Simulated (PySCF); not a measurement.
# One shape, several levels: C4H7B (SMILES C#CCBC)

We compute a comparison of 6 runs (HF/STO-3G, HF/def2-SVP, r2SCAN/3-21G, PBE0/def2-SVPD, MP2/def2-TZVP, CCSD/def2-SVP) of C4H7B. 

The results are computed with PySCF 2.14.0.

**1. The system as given**

C4H7B: 12 atoms, total charge 0, spin state singlet. SMILES: `C#CCBC`. The shape is that of a GFN2-xTB optimisation. This is one conformer, not always the lowest.

Bond lengths: C1–C2 1.197 Å, C2–C3 1.447 Å, C3–B4 1.582 Å, B4–C5 1.567 Å, C1–H6 1.049 Å, C3–H7 1.096 Å, C3–H8 1.097 Å, B4–H9 1.174 Å, C5–H10 1.088 Å, C5–H11 1.092 Å, C5–H12 1.088 Å. Some angles: C1–C2–C3 179.3°, C2–C3–B4 116.5°, C3–B4–C5 122.0°, C2–C1–H6 179.4°, C2–C3–H7 108.4°, C2–C3–H8 108.2°, B4–C3–H7 109.8°, B4–C3–H8 108.1°, C3–B4–H9 117.5°, C5–B4–H9 120.5°.

**2. Energy and gradient at HF/STO-3G (run 1)**

input.py

```python
from pyscf import gto, scf

mol = gto.M(
    atom='''
C     -0.096187     3.788844     2.683506
C     -0.094997     1.545021     2.399801
C     -0.070222    -1.164506     2.031323
B     -0.000794    -2.122899    -0.798863
C      0.179713    -0.252222    -3.086546
H     -0.117598     5.754046     2.941302
H     -1.708690    -1.972912     3.006403
H      1.583288    -1.936780     3.014208
H     -0.125553    -4.310768    -1.141829
H      1.213469    -1.015671    -4.691718
H     -1.736318     0.108943    -3.761897
H      0.973908     1.578923    -2.595671
''',
    verbose=4,
    unit='bohr',
    max_memory=1860,
    basis='sto-3g',
)

calc0 = scf.RHF(mol)
calc0.conv_tol = 1e-10
calc0.kernel()
if not calc0.converged:
    calc0 = calc0.newton().run(calc0.mo_coeff, calc0.mo_occ)

energy = calc0.e_tot
print('E = %.10f Eh' % energy)
grad = calc0.nuc_grad_method().kernel()
calc0.analyze()
```

Launch:

```sh
$ OMP_NUM_THREADS=1 python input.py
```

What it wrote:

```text
PySCF version 2.14.0

[... 84 lines left out ...]
One-electron Energy =                 -513.111026398452623
[... 6 lines left out ...]
MO #2   energy= -11.0024877190404  occ= 2
[... 4 lines left out ...]
MO #7   energy= -0.91000443191303  occ= 2
[... 4 lines left out ...]
MO #12  energy= -0.553094512936178 occ= 2
[... 4 lines left out ...]
MO #17  energy= -0.318789717699284 occ= 2
[... 4 lines left out ...]
MO #22  energy= 0.586924237363983  occ= 0
[... 4 lines left out ...]
MO #27  energy= 0.74582257666313   occ= 0
[... 4 lines left out ...]
MO #32  energy= 1.51963730316077   occ= 0
[... 47 lines left out ...]
Dipole moment(X, Y, Z, Debye): -0.04616, -0.46934, -0.20180
```

It took 1.4 s on 1 thread of Arm Neoverse V2, shared host; peak memory 0.12 GiB.

**3. Energy and gradient at HF/def2-SVP (run 2)**

Edit input.py of step 2 so:

```diff
@@ -2,3 +2,3 @@
 
-mol = gto.M(
+molecule = gto.M(
     atom='''
@@ -18,16 +18,16 @@
     verbose=4,
+    basis='def2-svp',
     unit='bohr',
     max_memory=1860,
-    basis='sto-3g',
 )
 
-calc0 = scf.RHF(mol)
-calc0.conv_tol = 1e-10
-calc0.kernel()
-if not calc0.converged:
-    calc0 = calc0.newton().run(calc0.mo_coeff, calc0.mo_occ)
+myscf = scf.RHF(molecule)
+myscf.conv_tol = 1e-10
+myscf.kernel()
+if not myscf.converged:
+    myscf = myscf.newton().run(myscf.mo_coeff, myscf.mo_occ)
 
-energy = calc0.e_tot
-print('E = %.10f Eh' % energy)
-grad = calc0.nuc_grad_method().kernel()
-calc0.analyze()
+e_tot = myscf.e_tot
+print('E(%s) = %.9f' % ('HF', e_tot))
+grad = myscf.nuc_grad_method().kernel()
+myscf.analyze()
```

Launch:

```sh
$ OMP_NUM_THREADS=1 python input.py
```

What it wrote:

```text
PySCF version 2.14.0

[... 98 lines left out ...]
MO #7   energy= -0.953905790283864 occ= 2
[... 13 lines left out ...]
MO #21  energy= 0.203429503716622  occ= 0
[... 13 lines left out ...]
MO #35  energy= 0.569115797328529  occ= 0
[... 13 lines left out ...]
MO #49  energy= 0.91666232581622   occ= 0
[... 13 lines left out ...]
MO #63  energy= 1.54849374724293   occ= 0
[... 13 lines left out ...]
MO #77  energy= 2.08750853203314   occ= 0
[... 13 lines left out ...]
MO #91  energy= 2.65685591484187   occ= 0
[... 13 lines left out ...]
MO #105 energy= 4.29148544679237   occ= 0
[... 120 lines left out ...]
Dipole moment(X, Y, Z, Debye): -0.02464, -0.48402, -0.22354
```

Wall time 7.8 s (1 thread of Arm Neoverse V2, shared host); peak memory 0.23 GiB.

Runs 3 to 4 aren't shown in full; the table further down has their settings and results.

**4. Energy and gradient at MP2/def2-TZVP (run 5)**

geometry.xyz

```xyz
12
C4H7B
C     -0.050900     2.004970     1.420050
C     -0.050270     0.817590     1.269920
C     -0.037160    -0.616230     1.074930
B     -0.000420    -1.123390    -0.422740
C      0.095100    -0.133470    -1.633330
H     -0.062230     3.044910     1.556470
H     -0.904200    -1.044020     1.590920
H      0.837840    -1.024900     1.595050
H     -0.066440    -2.281160    -0.604230
H      0.642140    -0.537470    -2.482750
H     -0.918820     0.057650    -1.990710
H      0.515370     0.835530    -1.373570
```

run.py

```python
# C#CCBC
import pyscf.grad
from pyscf import gto, scf, mp

mol = gto.M(
    atom='geometry.xyz',
    charge=0,
    max_memory=1860,
    basis='def2-tzvp',
    verbose=3,
)

mf = scf.RHF(mol)
mf.conv_tol = 1e-10
mf.kernel()
if not mf.converged:
    mf = mf.newton().run(mf.mo_coeff, mf.mo_occ)

pt = mp.MP2(mf, frozen=5).run()
energy = pt.e_tot
print('Final energy', energy)
grad = pt.Gradients().kernel()
mf.analyze()
```

Launch:

```sh
$ OMP_NUM_THREADS=1 python run.py
```

What it wrote:

```text
converged SCF energy = -180.230541383956
[... 24 lines left out ...]
MO #13  energy= -0.570432266997821 occ= 2
[... 22 lines left out ...]
MO #36  energy= 0.362351443849245  occ= 0
[... 22 lines left out ...]
MO #59  energy= 0.813874274315043  occ= 0
[... 22 lines left out ...]
MO #82  energy= 1.4032864632012    occ= 0
[... 22 lines left out ...]
MO #105 energy= 2.09442387601938   occ= 0
[... 22 lines left out ...]
MO #128 energy= 2.7983278786668    occ= 0
[... 22 lines left out ...]
MO #151 energy= 3.34892927696043   occ= 0
[... 22 lines left out ...]
MO #174 energy= 4.09325033071759   occ= 0
[... 22 lines left out ...]
MO #197 energy= 24.622515635626    occ= 0
[... 13 lines left out ...]
Dipole moment(X, Y, Z, Debye): -0.00571, -0.54876, -0.24191
```

Run time: 3 min. Hardware: 1 thread of Arm Neoverse V2, shared host; peak memory 3.1 GiB.

**5. A single-point energy at CCSD/def2-SVP (run 6)**

job.py

```python
# C#CCBC
from pyscf import gto, scf, cc

mol = gto.Mole()
mol.atom = [
    ('C', (-0.050900, 2.004970, 1.420050)),
    ('C', (-0.050270, 0.817590, 1.269920)),
    ('C', (-0.037160, -0.616230, 1.074930)),
    ('B', (-0.000420, -1.123390, -0.422740)),
    ('C', (0.095100, -0.133470, -1.633330)),
    ('H', (-0.062230, 3.044910, 1.556470)),
    ('H', (-0.904200, -1.044020, 1.590920)),
    ('H', (0.837840, -1.024900, 1.595050)),
    ('H', (-0.066440, -2.281160, -0.604230)),
    ('H', (0.642140, -0.537470, -2.482750)),
    ('H', (-0.918820, 0.057650, -1.990710)),
    ('H', (0.515370, 0.835530, -1.373570)),
]
mol.basis = 'def2-svp'
mol.verbose = 4
mol.max_memory = 1860
mol.charge = 0
mol.build()

myscf = scf.RHF(mol)
myscf.conv_tol = 1e-10
myscf.kernel()
if not myscf.converged:
    myscf = myscf.newton().run(myscf.mo_coeff, myscf.mo_occ)

mycc = cc.CCSD(myscf, frozen=5)
mycc.kernel()
e_final = mycc.e_tot
print('E(%s) = %.9f' % ('CCSD', e_final))
dip = myscf.dip_moment()
pop, q = myscf.mulliken_pop()
```

Launch:

```sh
$ OMP_NUM_THREADS=1 python job.py
```

What it wrote:

```text
PySCF version 2.14.0

[... 70 lines left out ...]
converged SCF energy = -180.033121374074
[... 12 lines left out ...]
Init t2, MP2 energy = -180.646633719515  E_corr(MP2) -0.613512345441264
[... 12 lines left out ...]
CCSD converged
[... 2 lines left out ...]
Dipole moment(X, Y, Z, Debye): -0.02464, -0.48402, -0.22354
[... 118 lines left out ...]
charge of   11H =      0.05667
```

Run time: 39 s. Hardware: 1 thread of Arm Neoverse V2, shared host; peak memory 0.77 GiB.

**6. Overview of the runs**

| run | level | integration grid | frozen core orbitals | energy (Eh) | dipole moment (D) of the reference | HOMO energy (eV) | LUMO energy (eV) | wall time |
| --- | --- | --- | --- | --- | --- | --- | --- | --- |
| 1 | HF/STO-3G | – | – | -177.983397 | 0.51 | -8.46 | 6.89 | 1.4 s |
| 2 | HF/def2-SVP | – | – | -180.033121 | 0.53 | -10.21 | 2.87 | 7.8 s |
| 3 | r2SCAN/3-21G | 5 | – | -180.298811 | 0.49 | -6.32 | -1.39 | 32 s |
| 4 | PBE0/def2-SVPD | 5 | – | -181.050338 | 0.53 | -7.51 | -1.01 | 78 s |
| 5 | MP2/def2-TZVP | – | 5 | -180.959332 | 0.60 | -10.19 | 2.54 | 3 min |
| 6 | CCSD/def2-SVP | – | 5 | -180.699290 | 0.53 | -10.21 | 2.87 | 39 s |

**7. Results**

```
                                          quantity          value
                               run 6: total energy  -180.69929 Eh
       run 6: dipole moment (Hartree–Fock density)         0.53 D
        run 6: HOMO energy (Hartree–Fock orbitals)      -10.21 eV
        run 6: LUMO energy (Hartree–Fock orbitals)        2.87 eV
      run 6: HOMO–LUMO gap (Hartree–Fock orbitals)       13.08 eV
run 6: correlation energy (5 core orbitals frozen)     -666.2 mEh
                              run 6: T1 diagnostic          0.011
```

Over runs 1, 2, 3, 4 the dipole moment (its size) runs from 0.49 D (r2SCAN/3-21G) to 0.53 D (HF/def2-SVP). The two ends differ in method and basis. Over runs 1, 2, 3, 4 the HOMO–LUMO gap runs from 4.93 eV (r2SCAN/3-21G) to 15.34 eV (HF/STO-3G). Totals of different functionals can't be ranked against each other. In run 1 the basis is minimal, so the values are rough. All runs together took 5.6 min, the longest 3 min.
